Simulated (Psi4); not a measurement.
# A workflow on ZrH4 (SMILES [H][Zr]([H])([H])[H])

Wanted: a structure relaxation (HF/def2-SVP), then the harmonic vibrations of ZrH4. 

The calculation is run with Psi4 1.11.

## Step 1: The structure to begin with

ZrH4: 5 atoms, total charge 0, spin state singlet. SMILES: `[H][Zr]([H])([H])[H]`. Geometry: a GFN2-xTB relaxation, a rough one for these elements and not checked as a minimum. The run starts from this shape.

Bond lengths: Zr1–H2 1.918 Å, Zr1–H3 1.918 Å, Zr1–H4 1.917 Å, Zr1–H5 1.919 Å. Angles: H2–Zr1–H3 109.6°, H2–Zr1–H4 109.7°, H2–Zr1–H5 109.2°, H3–Zr1–H4 109.7°, H3–Zr1–H5 109.2°, H4–Zr1–H5 109.4°.

## Step 2: A structure relaxation at HF/def2-SVP (density fitting, core potential) (run 1)

The input, h4zr.xyz:

```xyz
5
H4Zr
Zr     0.000680     0.003910     0.000810
H      0.010660    -0.019090     1.918700
H      1.804530     0.009360    -0.650970
H     -0.916040     1.568130    -0.622590
H     -0.899830    -1.562310    -0.645950
```

The input, run.py:

```python
import psi4

psi4.set_memory(1600000000)
psi4.set_num_threads(1)
psi4.core.set_output_file('h4zr.out', False)

with open('h4zr.xyz') as f:
    atoms = ''.join(f.readlines()[2:])
molecule = psi4.geometry('0 1\n' + atoms + 'symmetry c1')

psi4.set_options(dict(basis='def2-SVP', reference='rhf', geom_maxiter=60))

e, wfn = psi4.optimize("hf", return_wfn=True)
print('E =', round(e, 9))
print(molecule.to_string(dtype='xyz', units='Angstrom'))
```

Launch:

```
python run.py
```

h4zr.out:

```text
gradient() will perform analytic gradient computation.

   => Loading Basis Set <=

    Name: DEF2-SVP
    Role: ORBITAL
    Keyword: BASIS

    !!!  WARNING: ECP capability is in beta. Please check occupations closely.  !!!

         ---------------------------------------------------------
                                   SCF
                              RHF Reference
                        1 Threads,   1525 MiB Core
         ---------------------------------------------------------

  ==> Geometry <==

    Molecular point group: c1
    Full point group: C1

    Geometry (in Angstrom), charge = 0, multiplicity = 1:

       Center              X                  Y                   Z               Mass
    ------------   -----------------  -----------------  -----------------  -----------------
         ZR           0.000036478083     0.000209748976     0.000043451834    89.904697700000
         H            0.010016478083    -0.022790251024     1.917933451834     1.007825032230
         H            1.803886478083     0.005659748976    -0.651736548166     1.007825032230
         H           -0.916683521917     1.564429748976    -0.623356548166     1.007825032230
         H           -0.900473521917    -1.566010251024    -0.646716548166     1.007825032230

  Running in c1 symmetry.

  Rotational constants: A =      1.70750  B =      1.70597  C =      1.70151 [cm^-1]
  Rotational constants: A =  51189.58189  B =  51143.82411  C =  51009.85650 [MHz]
  Nuclear repulsion =   14.256565510678408

  Charge       = 0
  Multiplicity = 1
  Electrons    = 16
  Nalpha       = 8
  Nbeta        = 8

  ==> Algorithm <==

  SCF Algorithm Type is DF.
  DIIS enabled.
  MOM disabled.
  Fractional occupation disabled.
  Guess Type is SAD.
  Energy threshold   = 1.00e-08
  Density threshold  = 1.00e-08
  Integral threshold = 1.00e-12

  ==> Primary Basis <==

  Basis Set: DEF2-SVP
    Blend: DEF2-SVP
    Number of shells: 23
    Number of basis functions: 51
    Number of Cartesian functions: 56
    Spherical Harmonics?: true
    Max angular momentum: 3

  Core potential: DEF2-SVP
    Number of shells: 4
    Number of ECP primitives: 14
    Number of ECP core electrons: 28
    Max angular momentum: 3

   => Loading Basis Set <=

    Name: (DEF2-SVP AUX)
    Role: JKFIT
    Keyword: DF_BASIS_SCF

  ==> Integral Setup <==

  DFHelper Memory: AOs need 0.008 GiB; user supplied 1.118 GiB.
  SCF_SUBTYPE=INCORE selected. In-core MEM_DF algorithm will be used.
  Using in-core AOs.

  ==> MemDFJK: Density-Fitted J/K Matrices <==

    J tasked:                   Yes
    K tasked:                   Yes
    wK tasked:                   No
    Memory [MiB]:              1144
    Algorithm:                 Core
    Schwarz Cutoff:           1E-12
    Mask sparsity (%):       0.0000
    Fitting Condition:        1E-10

   => Auxiliary Basis Set <=

  Basis Set: (DEF2-SVP AUX)
    Blend: DEF2-UNIVERSAL-JKFIT
    Number of shells: 73
    Number of basis functions: 327
    Number of Cartesian functions: 464
    Spherical Harmonics?: true
    Max angular momentum: 6

  Minimum eigenvalue in the overlap matrix is 2.0459014033E-02.
  Reciprocal condition number of the overlap matrix is 5.0083895493E-03.
    Using symmetric orthogonalization.

  ==> Pre-Iterations <==

  SCF Guess: Superposition of Atomic Densities via on-the-fly atomic UHF (no occupation information).

   -------------------------
    Irrep   Nso     Nmo
   -------------------------
     A         51      51
   -------------------------
    Total      51      51
   -------------------------

  ==> Iterations <==

                           Total Energy        Delta E     RMS |[F,P]|

   @DF-RHF iter SAD:   -48.06210610223704   -4.80621e+01   0.00000e+00
   @DF-RHF iter   1:   -48.66116524857708   -5.99059e-01   3.84430e-03 ADIIS/DIIS
   @DF-RHF iter   2:   -48.73412302594896   -7.29578e-02   1.72777e-03 ADIIS/DIIS
   @DF-RHF iter   3:   -48.75415776963098   -2.00347e-02   7.85826e-04 ADIIS/DIIS
   @DF-RHF iter   4:   -48.75927084800294   -5.11308e-03   2.40344e-04 ADIIS/DIIS
   @DF-RHF iter   5:   -48.75979326780408   -5.22420e-04   6.22061e-05 DIIS
   @DF-RHF iter   6:   -48.75981988696716   -2.66192e-05   2.80031e-05 DIIS
   @DF-RHF iter   7:   -48.75982486592552   -4.97896e-06   9.77103e-06 DIIS
   @DF-RHF iter   8:   -48.75982580426695   -9.38341e-07   1.76380e-06 DIIS
   @DF-RHF iter   9:   -48.75982582683653   -2.25696e-08   4.28333e-07 DIIS
   @DF-RHF iter  10:   -48.75982582786429   -1.02776e-09   1.71473e-07 DIIS
   @DF-RHF iter  11:   -48.75982582813987   -2.75584e-10   6.05909e-08 DIIS
   @DF-RHF iter  12:   -48.75982582817657   -3.66995e-11   1.28481e-08 DIIS
   @DF-RHF iter  13:   -48.75982582817793   -1.35714e-12   2.91045e-09 DIIS
  Energy and wave function converged.

  ==> Post-Iterations <==

    Orbital Energies [Eh]
    ---------------------

    Doubly Occupied:

       1A     -2.620281     2A     -1.588166     3A     -1.588114
       4A     -1.588099     5A     -0.457998     6A     -0.430316
       7A     -0.430270     8A     -0.430253

    Virtual:

       9A      0.027251    10A      0.027455    11A      0.027541
      12A      0.043183    13A      0.043187    14A      0.093152
      15A      0.144147    16A      0.144167    17A      0.144234
[... 10 lines of this table left out ...]
      48A      2.188361    49A      2.188541    50A      2.409377
      51A     33.436733

    Final Occupation by Irrep:
              A
    DOCC [     8 ]
    NA   [     8 ]
    NB   [     8 ]

  @DF-RHF Final Energy:   -48.75982582817793

   => Energetics <=

[... 1 line left out ...]
    One-Electron Energy =                -107.7657898097971696
[... 1 line left out ...]
    Total Energy =                        -48.7598258281779309
[... 15 lines left out ...]
 Dipole Y            :          0.0455625           -0.0306023            0.0149602
[... 111 lines left out ...]
	                                 ==> Convergence Check <==
[... 6 lines left out ...]
	   Step    Total Energy     Delta E     Max Force     RMS Force      Max Disp      RMS Disp   ~
[... 73 lines left out ...]
    !!!  WARNING: ECP capability is in beta. Please check occupations closely.  !!!
[... 33 lines left out ...]
   @DF-RHF iter   0:   -48.82494925529492   -4.88249e+01   3.08290e-03
[... 1 line left out ...]
   @DF-RHF iter   2:   -48.76192807814886   -2.08579e-04   7.64893e-05 DIIS
[... 1 line left out ...]
   @DF-RHF iter   4:   -48.76195469698447   -1.61575e-06   2.63636e-06 DIIS
[... 1 line left out ...]
   @DF-RHF iter   6:   -48.76195472574673   -1.50828e-09   8.06569e-08 DIIS
[... 1 line left out ...]
   @DF-RHF iter   8:   -48.76195472577675   -1.85452e-12   6.41816e-09 DIIS
[... 4 lines left out ...]
    Final Occupation by Irrep:
[... 9 lines left out ...]
    Nuclear Repulsion Energy =             14.9770190708554676
[... 1 line left out ...]
    Two-Electron Energy =                  45.6110966515696674
[... 15 lines left out ...]
 Dipole X            :          0.0052604           -0.0036889            0.0015715
[... 1 line left out ...]
 Dipole Z            :          0.0064914           -0.0045387            0.0019527
[... 85 lines left out ...]
	Measures of convergence in internal coordinates in au.
[... 6 lines left out ...]
	  Convergence Criteria     1.00e-06 *    3.00e-04 *             o    1.20e-03 *             o
[... 72 lines left out ...]
   @DF-RHF iter   0:   -48.74265879878747   -4.87427e+01   1.19626e-03
[... 1 line left out ...]
   @DF-RHF iter   2:   -48.76291504128080   -2.95349e-05   2.81679e-05 DIIS
[... 1 line left out ...]
   @DF-RHF iter   4:   -48.76291910429022   -3.26399e-07   2.05829e-06 DIIS
[... 1 line left out ...]
   @DF-RHF iter   6:   -48.76291913198143   -6.14094e-10   4.71072e-08 DIIS
[... 1 line left out ...]
   @DF-RHF iter   8:   -48.76291913200079   -3.31113e-12   5.70223e-09 DIIS
[... 4 lines left out ...]
    Final Occupation by Irrep:
[... 9 lines left out ...]
    Nuclear Repulsion Energy =             14.6991698930133516
[... 1 line left out ...]
    Two-Electron Energy =                  45.2805795492037362
[... 15 lines left out ...]
 Dipole X            :          0.0047674           -0.0033027            0.0014647
[... 1 line left out ...]
 Dipole Z            :          0.0058132           -0.0040311            0.0017821
[... 85 lines left out ...]
	Measures of convergence in internal coordinates in au.
[... 6 lines left out ...]
	  Convergence Criteria     1.00e-06 *    3.00e-04 *             o    1.20e-03 *             o
[... 72 lines left out ...]
   @DF-RHF iter   0:   -48.76455854720847   -4.87646e+01   8.93366e-05
[... 1 line left out ...]
   @DF-RHF iter   2:   -48.76292479121427   -1.92479e-07   2.38869e-06 DIIS
[... 1 line left out ...]
   @DF-RHF iter   4:   -48.76292482491662   -3.47677e-09   2.28365e-07 DIIS
[... 1 line left out ...]
   @DF-RHF iter   6:   -48.76292482534494   -7.63407e-11   1.96494e-08 DIIS
[... 1 line left out ...]
  Energy and wave function converged.
[... 1 line left out ...]
  ==> Post-Iterations <==

    Orbital Energies [Eh]
    ---------------------

    Doubly Occupied:

       1A     -2.604814     2A     -1.574822     3A     -1.574788
       4A     -1.574775     5A     -0.459646     6A     -0.433403
       7A     -0.433273     8A     -0.433219

    Virtual:

       9A      0.031666    10A      0.031768    11A      0.031811
      12A      0.051191    13A      0.051192    14A      0.092388
      15A      0.149389    16A      0.149415    17A      0.149481
[... 10 lines of this table left out ...]
      48A      2.219115    49A      2.219262    50A      2.483701
      51A     33.480100

    Final Occupation by Irrep:
              A
    DOCC [     8 ]
    NA   [     8 ]
    NB   [     8 ]

  @DF-RHF Final Energy:   -48.76292482534780

   => Energetics <=

    Nuclear Repulsion Energy =             14.7200342857581923
    One-Electron Energy =                -108.7884388242167546
    Two-Electron Energy =                  45.3054797131107705
    Total Energy =                        -48.7629248253477954

Computation Completed

Properties will be evaluated at   0.000000,   0.000000,   0.000000 [a0]

Properties computed using the SCF density matrix

 Multipole Moments:

 ------------------------------------------------------------------------------------
     Multipole            Electronic (a.u.)      Nuclear  (a.u.)        Total (a.u.)
 ------------------------------------------------------------------------------------

 L = 1.  Multiply by 2.5417464519 to convert [e a0] to [Debye]
 Dipole X            :          0.0035241           -0.0024499            0.0010743
 Dipole Y            :          0.0194767           -0.0135516            0.0059251
 Dipole Z            :          0.0043373           -0.0030152            0.0013222
 Magnitude           :                                                    0.0061652

 ------------------------------------------------------------------------------------

	total time  =          0 seconds =       0.00 minutes

         ------------------------------------------------------------
                                   SCF GRAD
         ------------------------------------------------------------

  ==> Geometry <==

    Molecular point group: c1
    Full point group: C1

    Geometry (in Angstrom), charge = 0, multiplicity = 1:

       Center              X                  Y                   Z               Mass
    ------------   -----------------  -----------------  -----------------  -----------------
         ZR           0.000016791379     0.000092882885     0.000020666125    89.904697700000
         H            0.010349451278    -0.018968673982     1.857613285936     1.007825032230
         H            1.747456931716     0.008581972758    -0.630368645190     1.007825032230
         H           -0.886756894209     1.517310124868    -0.602710638973     1.007825032230
         H           -0.872547391478    -1.515209194954    -0.626377557590     1.007825032230

  Nuclear repulsion =   14.720034285758192

   => Auxiliary Basis Set <=

  Basis Set: (DEF2-SVP AUX)
    Blend: DEF2-UNIVERSAL-JKFIT
    Number of shells: 73
    Number of basis functions: 327
    Number of Cartesian functions: 464
    Spherical Harmonics?: true
    Max angular momentum: 6

  -Total Gradient:
     Atom            X                  Y                   Z
    ------   -----------------  -----------------  -----------------
       1        0.000033631905     0.000185881667     0.000041877998
       2       -0.000014935834    -0.000075801524    -0.000055752652
       3       -0.000059697973    -0.000076504566    -0.000001404021
       4       -0.000013772781    -0.000074243355    -0.000016885342
       5        0.000054774683     0.000040667777     0.000032164017

	total time  =          1 seconds =       0.02 minutes

    			-----------------------------------------

    			 OPTKING 3.0: for geometry optimizations

    			        with contributions from

    			-----------------------------------------

	                            ===> Fragment 1 <==

	 Z (Atomic Numbers)          Masses                          Geom
	      40.000000            89.904698          0.00003173  0.00017552  0.00003905
	       1.000000             1.007825          0.01955763 -0.03584560  3.51038036
	       1.000000             1.007825          3.30221502  0.01621758 -1.19122410
	       1.000000             1.007825         -1.67572767  2.86730058 -1.13895804
	       1.000000             1.007825         -1.64887560 -2.86333040 -1.18368203

	 - Coordinate -           - BOHR/RAD -       - ANG/DEG -
	 R(1,2)           =         3.510580           1.857719
	 R(1,3)           =         3.510524           1.857689
	 R(1,4)           =         3.510825           1.857848
[... 18 lines of this table left out ...]
	 O(5,1,3,4)       =        -0.957398         -54.854871

	        --- Internal Coordinate Step in ANG or DEG, aJ/ANG or AJ/DEG ---
	-------------------------------------------------------------------------------
	           Coordinate      Previous         Force          Change          New
	           ----------      --------        ------          ------        ------
	               R(1,2)       1.85772        0.00045        0.00023       1.85795
	               R(1,3)       1.85769        0.00046        0.00024       1.85793
	               R(1,4)       1.85785        0.00040        0.00018       1.85803
[... 18 lines of this table left out ...]
	           O(5,1,3,4)     -54.85487        0.00000        0.02914     -54.82573
	-------------------------------------------------------------------------------

	                                 ==> Convergence Check <==

	Measures of convergence in internal coordinates in au.

	Criteria marked as inactive (o), active & met (*), and active & unmet ( ).

	----------------------------------------------------------------------------------------------
	   Step    Total Energy     Delta E     Max Force     RMS Force      Max Disp      RMS Disp
	----------------------------------------------------------------------------------------------
	  Convergence Criteria     1.00e-06 *    3.00e-04 *             o    1.20e-03 *             o
	----------------------------------------------------------------------------------------------
	     4     -48.76292483   -5.69e-06      6.98e-05 *    3.82e-05 o    1.12e-03 *    5.71e-04 o  ~
	----------------------------------------------------------------------------------------------

Next Geometry in Ang
	Fragment 1 (Ang)

	   Zr  -0.0000604776  -0.0003169474  -0.0000730308
	    H   0.0104393518  -0.0185590802   1.8577589203
	    H   1.7476833060   0.0089936522  -0.6303168757
	    H  -0.8865199092   1.5174221718  -0.6025105057
	    H  -0.8730233823  -1.5157326847  -0.6266813979

    Final optimized geometry and variables:
    Molecular point group: c1
    Full point group: C1

    Geometry (in Angstrom), charge = 0, multiplicity = 1:

    ZR           0.000016791379     0.000092882885     0.000020666125
    H            0.010349451278    -0.018968673982     1.857613285936
    H            1.747456931716     0.008581972758    -0.630368645190
    H           -0.886756894209     1.517310124868    -0.602710638973
    H           -0.872547391478    -1.515209194954    -0.626377557590

[set-up sections that repeat, and orbital energies of the middle runs, are left out above]
```

On the terminal:

```text
Some dependencies such as QCElemental have not yet finished migration to pydantic v2. If issues are encountered please downgrade pydantic or upgrade QCElemental as appropriate
	Previous geometry is closer to target in internal coordinates, so using that one.

	Best geometry has RMS(Delta(q)) = 1.19e-07

Optimizer: Optimization complete!
E = -48.762924825
5
0 1 H4Zr
Zr                    0.000016791379     0.000092882885     0.000020666125
H                     0.010349451278    -0.018968673982     1.857613285936
H                     1.747456931716     0.008581972758    -0.630368645190
H                    -0.886756894209     1.517310124868    -0.602710638973
H                    -0.872547391478    -1.515209194954    -0.626377557590
```

Wall time 6.9 s (1 thread of Intel Xeon at 2.80GHz (Skylake/Cascade Lake), shared host); peak memory 0.27 GiB.

The path in brief:

```csv
step,energy from the first frame kept (eV),largest force (eV/Å)
0,0.0000,0.6912
1,-0.0579,0.4244
2,-0.0842,0.0301
3,-0.0843,0.0100
```

After the run. Bond lengths: Zr1–H2 1.858 Å, Zr1–H3 1.858 Å, Zr1–H4 1.858 Å, Zr1–H5 1.857 Å. Angles: H2–Zr1–H3 109.5°, H2–Zr1–H4 109.6°, H2–Zr1–H5 109.4°, H3–Zr1–H4 109.6°, H3–Zr1–H5 109.3°, H4–Zr1–H5 109.4°.

(Continued in part 2 of 2.)
